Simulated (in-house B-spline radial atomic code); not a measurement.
# Lv¹⁰⁷⁺: excited configurations

Wanted: excitation energies of Lv¹⁰⁷⁺ as differences of total energies (ΔSCF).

The numbers are computed with in-house B-spline radial atomic code version 1 (Dirac-Hartree-Fock, average of configuration, Fermi nucleus, basis-set limit), except any that are marked as measured or tabulated.

### 1 What is computed

| Property | Result |
| --- | --- |
| element | livermorium (Z = 116) |
| charge | +107 |
| electrons | 9 |
| configuration | [He] 2s2 2p5 |
| Hamiltonian | Dirac-Coulomb |
| nucleus | Fermi, rms radius 6.123 fm |

The outer shells:

[He] 2s2 2p5
```
[He] core
2s [↑↓]
2p [↑↓][↑↓][↑ ]
```

The boxes draw the filling by Hund's rule, which heavy ions in jj coupling don't follow; these runs average over all states of the configuration.

The configuration is taken from the isoelectronic series, and need not be the lowest at this charge.

The run's settings:

```ini
Z = 116
electrons = 9.0
configuration = [He] 2s2 2p5
hamiltonian = dirac
method = hf
spin_polarised = False
nucleus = fermi
rms_radius = 6.122588435307758
mass_number = 293
atomic_mass = 293.204583
speed_of_light = 137.035999084
```

From the earlier run of the reference: total energy -30653.262040 hartree. Levels, eight at most:

```
orbital  occupation  energy (eV)  <r> (bohr)
  1s1/2           2    -226503.0    0.009134
  2s1/2           2     -57294.8     0.03694
  2p1/2     1.66667     -56573.2     0.02822
  2p3/2     3.33333     -42763.1     0.04175
```

### 2 Configuration [He] 2s2 2p4 6d1

Settings: those of step 1 with these lines changed.

```diff
@@ -2,3 +2,3 @@
 electrons = 9.0
-configuration = [He] 2s2 2p5
+configuration = [He] 2s2 2p4 6d1
 hamiltonian = dirac
```

The program writes no log. Results of the run, from its result record (rounded, main fields):

```text
{
  "status": "converged",
  "iterations": 7,
  "energy [hartree]": {"total": -29080.2392103, "kinetic": 49349.8331688, "nuclear": -79338.1501704, "coulomb": 1113.15595337, "exact_exchange": -205.078162065},
  "breit [hartree]": {"gaunt": 57.2081, "retardation": -3.865904, "frequency_dependence": -1.504139},
  "qed [hartree]": {"uehling": -37.47288, "wichmann_kroll": 2.396047},
  "recoil [hartree]": 0.03822506,
  "orbitals [hartree, bohr; first row names the columns]": [
    ["name", "occ", "eps", "<r>"],
    ["1s1/2", 2.0, -8355.2664, 0.0091287],
    ["2s1/2", 2.0, -2124.7137, 0.036829],
    ["2p1/2", 1.3333, -2101.9046, 0.028107],
    ["2p3/2", 2.6667, -1590.8047, 0.041547],
    ["6d3/2", 0.4, -169.53488, 0.44793],
    ["6d5/2", 0.6, -166.17016, 0.45785]
  ],
  "sum_r [bohr^k]": {"-1": 685.1498, "1": 0.6940641, "2": 0.243908},
  "energy_minus_base [hartree]": 1573.02283
}
```

Run time: 0.23 s. Hardware: 1 thread, shared host.

energy_minus_base is the energy less that of the reference run.

Radial density 4πr²n(r) and radial functions P(r) = rR(r):

```
r (bohr)      4πr²n   2p3/2    6d5/2
0.000992      85.87  0.0491   0.0001
 0.00146      118.7  0.0964   0.0003
 0.00216      155.3  0.1883   0.0009
 0.00318      186.7  0.3581   0.0026
 0.00470      200.7  0.6668   0.0076
 0.00693      185.9  1.1881   0.0212
  0.0102      149.8  1.9906   0.0566
  0.0151      125.1  3.0769   0.1437
  0.0222      136.9  4.1553   0.3250
  0.0328      142.2  4.6624   0.6305
  0.0484      87.38  3.9588   0.9135
  0.0714      22.89  2.2335   0.6656
   0.105      2.095  0.6983  -0.4783
   0.155     0.9356  0.0889  -0.9841
   0.229     0.9438  0.0030   0.9079
   0.338     0.1128  0.0000   0.3893
   0.499      3.706  0.0000  -1.9199
   0.736     0.3187  0.0000  -0.5884
    1.09  0.0001814  0.0000  -0.0145
    1.60  1.403e-09  0.0000   0.0000
```

Clear maxima of the radial density (full grid of the record): 0.0047, 0.027, 0.28, 0.50 bohr.

X-ray form factor of the spherical density:

```
sinθ/λ (1/Å)  f (electrons)
           0          9.000
         0.1          8.982
         0.2          8.930
         0.3          8.848
         0.4          8.741
         0.6          8.487
         0.8          8.234
           1          8.033
         1.4          7.845
         1.8          7.807
         2.5          7.590
           4          6.919
           6          5.822
```

### 3 Configuration [He] 2s1 2p5 5f1

Settings: those of step 2 with these lines changed.

```diff
@@ -2,3 +2,3 @@
 electrons = 9.0
-configuration = [He] 2s2 2p4 6d1
+configuration = [He] 2s1 2p5 5f1
 hamiltonian = dirac
```

Main fields:

```text
{
  "status": "converged",
  "iterations": 7,
  "energy [hartree]": {"total": -28785.3207759, "kinetic": 47843.7692347, "nuclear": -77550.8601337, "coulomb": 1113.89477114, "exact_exchange": -192.124648049},
  "breit [hartree]": {"gaunt": 57.64718, "retardation": -4.02476, "frequency_dependence": -1.969142},
  "qed [hartree]": {"uehling": -34.73521, "wichmann_kroll": 2.244071},
  "recoil [hartree]": 0.03406281,
  "orbitals [hartree, bohr; first row names the columns]": [
    ["name", "occ", "eps", "<r>"],
    ["1s1/2", 2.0, -8353.8387, 0.0091336],
    ["2s1/2", 1.0, -2125.8687, 0.036809],
    ["2p1/2", 1.6667, -2100.1858, 0.028089],
    ["2p3/2", 3.3333, -1587.6729, 0.041568],
    ["5f5/2", 0.42857, -238.92051, 0.28177],
    ["5f7/2", 0.57143, -236.35052, 0.28586]
  ],
  "sum_r [bohr^k]": {"-1": 669.642, "1": 0.5245607, "2": 0.1025587},
  "energy_minus_base [hartree]": 1867.94126
}
```

It took 0.21 s on 1 thread, shared host.

### 4 [He] 2s1 2p5 6d1

Settings: those of step 3 with these lines changed.

```diff
@@ -2,3 +2,3 @@
 electrons = 9.0
-configuration = [He] 2s1 2p5 5f1
+configuration = [He] 2s1 2p5 6d1
 hamiltonian = dirac
```

Main fields:

```text
{
  "status": "converged",
  "iterations": 7,
  "energy [hartree]": {"total": -28715.3912143, "kinetic": 47775.8486004, "nuclear": -77402.2938444, "coulomb": 1103.30137652, "exact_exchange": -192.24734685},
  "breit [hartree]": {"gaunt": 57.6977, "retardation": -4.037531, "frequency_dependence": -1.971086},
  "qed [hartree]": {"uehling": -34.73488, "wichmann_kroll": 2.244053},
  "recoil [hartree]": 0.03387163,
  "orbitals [hartree, bohr; first row names the columns]": [
    ["name", "occ", "eps", "<r>"],
    ["1s1/2", 2.0, -8355.1189, 0.0091336],
    ["2s1/2", 1.0, -2127.2267, 0.036811],
    ["2p1/2", 1.6667, -2101.518, 0.02809],
    ["2p3/2", 3.3333, -1589.0461, 0.04157],
    ["6d3/2", 0.4, -169.53871, 0.44792],
    ["6d5/2", 0.6, -166.17821, 0.45783]
  ],
  "sum_r [bohr^k]": {"-1": 668.3612, "1": 0.6943259, "2": 0.2439673},
  "energy_minus_base [hartree]": 1937.87083
}
```

It took 0.23 s on 1 thread, shared host.

### 5 Configuration [He] 2s1 2p5 6s1

Settings: those of step 4 with these lines changed.

```diff
@@ -2,3 +2,3 @@
 electrons = 9.0
-configuration = [He] 2s1 2p5 6d1
+configuration = [He] 2s1 2p5 6s1
 hamiltonian = dirac
```

Main fields:

```text
{
  "status": "converged",
  "iterations": 13,
  "energy [hartree]": {"total": -28735.9578972, "kinetic": 47857.2483662, "nuclear": -77505.4490558, "coulomb": 1104.59040996, "exact_exchange": -192.347617583},
  "breit [hartree]": {"gaunt": 57.77014, "retardation": -4.040995, "frequency_dependence": -1.967322},
  "qed [hartree]": {"uehling": -34.82707, "wichmann_kroll": 2.249287},
  "recoil [hartree]": 0.03396414,
  "orbitals [hartree, bohr; first row names the columns]": [
    ["name", "occ", "eps", "<r>"],
    ["1s1/2", 2.0, -8354.8197, 0.0091337],
    ["2s1/2", 1.0, -2122.9675, 0.037442],
    ["2p1/2", 1.6667, -2101.3736, 0.028092],
    ["2p3/2", 3.3333, -1588.9554, 0.04157],
    ["6s1/2", 1.0, -192.30083, 0.42795]
  ],
  "sum_r [bohr^k]": {"-1": 669.2538, "1": 0.6690442, "2": 0.216891},
  "energy_minus_base [hartree]": 1917.30414
}
```

Wall time 0.26 s (1 thread, shared host).

### 6 [He] 2s2 2p4 4d1

Settings: those of step 5 with these lines changed.

```diff
@@ -2,3 +2,3 @@
 electrons = 9.0
-configuration = [He] 2s1 2p5 6s1
+configuration = [He] 2s2 2p4 4d1
 hamiltonian = dirac
```

Main fields:

```text
{
  "status": "converged",
  "iterations": 7,
  "energy [hartree]": {"total": -29292.1022936, "kinetic": 49578.0577701, "nuclear": -79809.5272227, "coulomb": 1144.8956166, "exact_exchange": -205.528457583},
  "breit [hartree]": {"gaunt": 57.36221, "retardation": -3.902579, "frequency_dependence": -1.505124},
  "qed [hartree]": {"uehling": -37.47115, "wichmann_kroll": 2.395947},
  "recoil [hartree]": 0.03846729,
  "orbitals [hartree, bohr; first row names the columns]": [
    ["name", "occ", "eps", "<r>"],
    ["1s1/2", 2.0, -8351.1934, 0.0091287],
    ["2s1/2", 2.0, -2120.8424, 0.036834],
    ["2p1/2", 1.3333, -2097.9599, 0.028111],
    ["2p3/2", 2.6667, -1587.0015, 0.041557],
    ["4d3/2", 0.4, -386.17146, 0.18006],
    ["4d5/2", 0.6, -374.85174, 0.1869]
  ],
  "sum_r [bohr^k]": {"-1": 689.2134, "1": 0.4243872, "2": 0.04968394},
  "energy_minus_base [hartree]": 1361.15975
}
```

It took 0.2 s on 1 thread, shared host.

### 7 All configurations in order

| net move | configuration | energy above the reference (eV) | largest <r> (bohr) |
| --- | --- | --- | --- |
| 2p → 4d | [He] 2s2 2p4 4d1 | 37039.0 | 0.187 |
| 2p → 6d | [He] 2s2 2p4 6d1 | 42804.1 | 0.458 |
| 2s → 5f | [He] 2s1 2p5 5f1 | 50829.3 | 0.286 |
| 2s → 6s | [He] 2s1 2p5 6s1 | 52172.5 | 0.428 |
| 2s → 6d | [He] 2s1 2p5 6d1 | 52732.2 | 0.458 |

Quantum defects of the promoted electron, δ = n − ζ/√(−2ε) with ζ = 108 and ε its orbital energy in hartree:

| promotion | δ |
| --- | --- |
| 2p → 4d | 0.079 |
| 2p → 6d | 0.100 |
| 2s → 5f | 0.044 |
| 2s → 6s | 0.493 |
| 2s → 6d | 0.100 |

**Reading.** The energies run from 37039.0 eV (2p → 4d) to 52732.2 eV (2s → 6d). 3 of them lie more than 2 % above the ionisation threshold that Koopmans' theorem gives (42763.1 eV), where such states can decay by emitting an electron. Of those tabulated, the defect is largest for 6s (0.49) and least for 5f (0.04); at this charge much of the defect is relativistic. Two partly filled shells share a symmetry and can mix in the average, which may lower the energy, for: 2s → 6s. These are averages over configurations, without correlation, not spectroscopic levels.
